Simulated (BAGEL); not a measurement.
# GeSiH4F2 (SMILES F[SiH](F)[GeH3]): a chain of runs

Aim: the energy (HF/cc-pVDZ), then a single-point energy (NEVPT2(2,2)/cc-pVDZ) of GeSiH4F2. 

The calculation is run with BAGEL 1.2.2.

1 further run of the same task is left out (set aside as unsound or not needed).

### Step 1. The molecule

The species is GeSiH4F2 (8 atoms), meant as a singlet with charge 0. SMILES: `F[SiH](F)[GeH3]`. The Si2–Ge4 distance was set to 3.209 Å, away from the relaxed value.

Bond lengths: F1–Si2 1.592 Å, Si2–F3 1.592 Å, Si2–H5 1.481 Å, Ge4–H6 1.536 Å, Ge4–H7 1.534 Å, Ge4–H8 1.536 Å. Angles: F1–Si2–F3 107.0°, F1–Si2–H5 107.4°, F3–Si2–H5 107.4°, H6–Ge4–H7 109.3°, H6–Ge4–H8 108.8°, H7–Ge4–H8 109.3°. A long bond or contact: Si2–Ge4 3.209 Å.

### Step 2. The energy at HF/cc-pVDZ (density fitting with svp-jkfit) (run 1)

The input, calc.json:

```json
{ "bagel": [

{
  "title": "molecule",
  "basis": "cc-pvdz.json",
  "df_basis": "svp-jkfit",
  "angstrom": false,
  "geometry": [
    { "atom": "F", "xyz": [  3.97563795, -2.87323976,  2.63461270 ] },
    { "atom": "Si", "xyz": [  3.66969129, -0.43171360,  0.90267871 ] },
    { "atom": "F", "xyz": [  5.26310836, -0.92266445, -1.60234224 ] },
    { "atom": "Ge", "xyz": [ -2.17601963,  0.31067097, -0.53157996 ] },
    { "atom": "H", "xyz": [  4.87269094,  1.70518870,  2.25194316 ] },
    { "atom": "H", "xyz": [ -3.72276047,  0.73623730,  1.88745845 ] },
    { "atom": "H", "xyz": [ -3.17908626, -2.03447915, -1.91089106 ] },
    { "atom": "H", "xyz": [ -2.46703746,  2.63219952, -2.24952998 ] }
  ]
},
{ "title": "hf" },
{ "title": "print", "file": "orbitals.molden", "orbitals": true }

]}
```

The basis set cc-pVDZ is read from a file made from the Basis Set Exchange's data (not shown).

On the command line:

```sh
$ BAGEL_NUM_THREADS=1 BAGEL calc.json > calc.out
```

Standard output:

```text
* using 1 threads per process

  ===============================================================
  ===============================================================

  *** Geometry ***

  { "atom" : "F", "xyz" : [      3.975638,     -2.873240,      2.634613 ] },
  { "atom" : "Si", "xyz" : [      3.669691,     -0.431714,      0.902679 ] },
  { "atom" : "F", "xyz" : [      5.263108,     -0.922664,     -1.602342 ] },
  { "atom" : "Ge", "xyz" : [     -2.176020,      0.310671,     -0.531580 ] },
  { "atom" : "H", "xyz" : [      4.872691,      1.705189,      2.251943 ] },
  { "atom" : "H", "xyz" : [     -3.722760,      0.736237,      1.887458 ] },
  { "atom" : "H", "xyz" : [     -3.179086,     -2.034479,     -1.910891 ] },
  { "atom" : "H", "xyz" : [     -2.467037,      2.632200,     -2.249530 ] },

  Number of auxiliary basis functions:      620

  Since a DF basis is specified, we compute 2- and 3-index integrals:
    o Being stored without compression. Storage requirement is 0.043 GB

  Number of basis functions:       93
  Number of electrons      :       68

    * METHOD: MOLECULE                             0.46

  *** RHF ***

  === Nuclear Repulsion ===
   308.6549965875

      * DIIS with orbital gradients will be used.

  === RHF iteration (cc-pvdz.json) ===
      0      -2565.28096294          0.01332040           0.19
      1      -2565.43678810          0.00899669           0.18
      2      -2565.52219173          0.00103331           0.18
      3      -2565.52391569          0.00022661           0.18
      4      -2565.52399175          0.00005693           0.18
      5      -2565.52399928          0.00001404           0.18
      6      -2565.52399977          0.00000332           0.18
      7      -2565.52399980          0.00000085           0.18
      8      -2565.52399980          0.00000023           0.19
      9      -2565.52399980          0.00000008           0.18
     10      -2565.52399980          0.00000002           0.19
     11      -2565.52399980          0.00000001           0.18
    * SCF iteration converged.

    * Permanent dipole moment:
           (    0.607461,    -0.602608,    -0.093048) a.u.

    * METHOD: HF                                   2.57

    * METHOD: PRINT                                0.02

  ===============================================================
```

Wall time 3.3 s (1 thread of Arm Neoverse V1, shared host); peak memory 0.18 GiB.

### Step 3. The energy at NEVPT2(2,2)/cc-pVDZ (density fitting with svp-jkfit) (run 2)

The input, input.json:

```json
{ "bagel" : [

{
  "title" : "molecule",
  "basis" : "cc-pvdz.json",
  "df_basis" : "svp-jkfit",
  "angstrom" : false,
  "geometry" : [
    { "atom" : "F", "xyz" : [     3.97563795,    -2.87323976,     2.63461270 ] },
    { "atom" : "Si", "xyz" : [     3.66969129,    -0.43171360,     0.90267871 ] },
    { "atom" : "F", "xyz" : [     5.26310836,    -0.92266445,    -1.60234224 ] },
    { "atom" : "Ge", "xyz" : [    -2.17601963,     0.31067097,    -0.53157996 ] },
    { "atom" : "H", "xyz" : [     4.87269094,     1.70518870,     2.25194316 ] },
    { "atom" : "H", "xyz" : [    -3.72276047,     0.73623730,     1.88745845 ] },
    { "atom" : "H", "xyz" : [    -3.17908626,    -2.03447915,    -1.91089106 ] },
    { "atom" : "H", "xyz" : [    -2.46703746,     2.63219952,    -2.24952998 ] }
  ]
},

{ "title" : "hf" },

{ "title" : "casscf", "nstate" : 1, "nact" : 2, "nclosed" : 33, "active" : [34, 35], "maxiter" : 200, "natocc" : true },

{ "title" : "nevpt2", "nstate" : 1, "nact" : 2, "nclosed" : 33, "active" : [34, 35], "maxiter" : 200, "natocc" : true, "ncore" : 16 },

{ "title" : "print", "file" : "orbitals.molden", "orbitals" : true }

]}
```

The basis set cc-pVDZ is read from a file made from the Basis Set Exchange's data (not shown).

On the command line:

```sh
$ BAGEL_NUM_THREADS=1 BAGEL input.json > input.out
```

Standard output:

```text
* using 1 threads per process

  ===============================================================
  ===============================================================

  *** Geometry ***

  { "atom" : "F", "xyz" : [      3.975638,     -2.873240,      2.634613 ] },
  { "atom" : "Si", "xyz" : [      3.669691,     -0.431714,      0.902679 ] },
  { "atom" : "F", "xyz" : [      5.263108,     -0.922664,     -1.602342 ] },
  { "atom" : "Ge", "xyz" : [     -2.176020,      0.310671,     -0.531580 ] },
  { "atom" : "H", "xyz" : [      4.872691,      1.705189,      2.251943 ] },
  { "atom" : "H", "xyz" : [     -3.722760,      0.736237,      1.887458 ] },
  { "atom" : "H", "xyz" : [     -3.179086,     -2.034479,     -1.910891 ] },
  { "atom" : "H", "xyz" : [     -2.467037,      2.632200,     -2.249530 ] },

  Number of auxiliary basis functions:      620

  Since a DF basis is specified, we compute 2- and 3-index integrals:
    o Being stored without compression. Storage requirement is 0.043 GB

  Number of basis functions:       93
  Number of electrons      :       68

    * METHOD: MOLECULE                             0.47

  *** RHF ***

  === Nuclear Repulsion ===
   308.6549965875

      * DIIS with orbital gradients will be used.

  === RHF iteration (cc-pvdz.json) ===
      0      -2565.28096294          0.01332040           0.19
      1      -2565.43678810          0.00899669           0.18
      2      -2565.52219173          0.00103331           0.18
      3      -2565.52391569          0.00022661           0.18
      4      -2565.52399175          0.00005693           0.18
      5      -2565.52399928          0.00001404           0.18
      6      -2565.52399977          0.00000332           0.18
      7      -2565.52399980          0.00000085           0.18
      8      -2565.52399980          0.00000023           0.18
      9      -2565.52399980          0.00000008           0.18
     10      -2565.52399980          0.00000002           0.18
     11      -2565.52399980          0.00000001           0.18
    * SCF iteration converged.

    * Permanent dipole moment:
           (    0.607461,    -0.602608,    -0.093048) a.u.

    * METHOD: HF                                   2.58

  ---------------------------
      CASSCF calculation
  ---------------------------

    ==== Active orbitals : =====
         Orbital 34
         Orbital 35
    ============================

    * nstate   :      1
    * nclosed  :     33
    * nact     :      2
    * nvirt    :     58
  === CASSCF iteration (cc-pvdz.json) ===

    * Using the second-order algorithm

      0  0     -2565.53743762     1.21e-03      0.05

      1  0     -2565.54781167     4.11e-04      0.80

      2  0     -2565.54869783     1.03e-04      0.83

      3  0     -2565.54872246     1.76e-05      0.83

      4  0     -2565.54872289     2.93e-06      0.84

      5  0     -2565.54872290     5.99e-07      0.83

      6  0     -2565.54872290     1.34e-07      0.83

      7  0     -2565.54872290     3.06e-08      0.79

      8  0     -2565.54872290     6.95e-09      0.73

    * Second-order optimization converged. *

     guess   0:   closed 1.                   open ..

  === FCI iteration ===

      0  0     -2565.52303604     5.38e-02      0.00
      1  0     -2565.54872213     2.54e-04      0.00
      2  0 *   -2565.54872290     2.48e-16      0.00

     * ci vector, state   0, <S^2> = 0.0000
       2.     0.9726211132
       .2    -0.2323965794

    * METHOD: CASSCF                               6.91

    * freezing 16 orbitals

  === DF-NEVPT2 calculation ===

    * 3-index integral transformation done
    * assembly done

      NEVPT2 correlation energy:   -0.5677688793      0.27

          (+0)     -0.5128988757
          (+0)'    -0.0087369126
          (+1)     -0.0163173754
          (+1)'    -0.0000000000
          (+2)     -0.0005130677
          (-1)     -0.0256074810
          (-1)'     0.0000000000
          (-2)     -0.0036951670

      NEVPT2 total energy:       -2566.1164917790

    * METHOD: NEVPT2                               0.58

    * METHOD: PRINT                                0.02

  ===============================================================
```

Wall time 11 s (1 thread of Arm Neoverse V1, shared host); peak memory 0.19 GiB.

### Step 4. What came out

| quantity | value |
| --- | --- |
| run 1, HF/cc-pVDZ: total energy | -2565.52400 Eh |
| run 1, HF/cc-pVDZ: dipole moment | 2.19 D |
| run 1, HF/cc-pVDZ: HOMO energy | -9.34 eV |
| run 1, HF/cc-pVDZ: LUMO energy | 1.18 eV |
| run 1, HF/cc-pVDZ: HOMO–LUMO gap | 10.52 eV |
| run 2, NEVPT2(2,2)/cc-pVDZ: total energy | -2566.11649 Eh |
